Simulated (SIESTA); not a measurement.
CmAs:

```
Cm As
1.0
     0.00000    2.95050    2.95050
     2.95050    0.00000    2.95050
     2.95050    2.95050    0.00000
Cm As
1 1
Direct
  0.50000 0.50000 0.50000
  0.00000 0.00000 0.00000
```

Base run:

```yaml
Program: SIESTA 5.4.2
Functional: PBE
Potentials_or_basis: PseudoDojo 0.4 standard with unnamed-code NC actinides (PBE files)
Basis: DZP (energy shift 0.003 Ry; two zetas on semicore shells)
Grid_cutoff: 800 Ry
Energy_shift: 0.003 Ry
k_mesh: 8 × 8 × 8
Occupations: fermi-dirac, width 0.05 eV
Spin: collinear spin, ferromagnetic start
Starting_moments: "[7.0, 0.0] μB"
```

Its results: band gap on the k mesh none (metal or under the smearing width); pressure 2.9 GPa; net moment 6.97 μB per cell; site moments Cm +7.13; As -0.16 μB.

After a change of settings the same cell gave: band gap on the k mesh none (metal or under the smearing width); pressure 7.7 GPa; net moment 6.98 μB per cell; site moments Cm +7.12; As -0.14 μB. Which change was it?
A. basis from DZP (energy shift 0.003 Ry; two zetas on semicore shells) to TZDP (energy shift 0.003 Ry; two zetas on semicore shells)
B. basis from DZP (energy shift 0.003 Ry; two zetas on semicore shells) to SZP (energy shift 0.003 Ry; radii capped at 9.5 bohr)
C. basis from DZP (energy shift 0.003 Ry; two zetas on semicore shells) to SZ (energy shift 0.003 Ry; radii capped at 9.5 bohr)
D. basis from DZP (energy shift 0.003 Ry; two zetas on semicore shells) to DZ (energy shift 0.003 Ry; two zetas on semicore shells)

C.

Caveats: the magnetic or orbital state may not be the lowest; short orbitals over semicore shells can move pressures by several GPa; spin-orbit coupling is left out, which moves the levels of the heavy elements; the basis of atomic orbitals isn't converged, which shifts pressures, moduli and gaps; the basis has no polarisation orbitals (some runs).

Run times: 6 timed runs behind this (PBE single point; inputs of 2 atoms) needed 61 s to 6.9 min of wall time each (median 2.8 min), on one thread of Arm Neoverse V2. Launch command of the longest: `siesta < CmAs.fdf > CmAs.out 2>&1`. The hosts were shared with other jobs, which can slow a run.
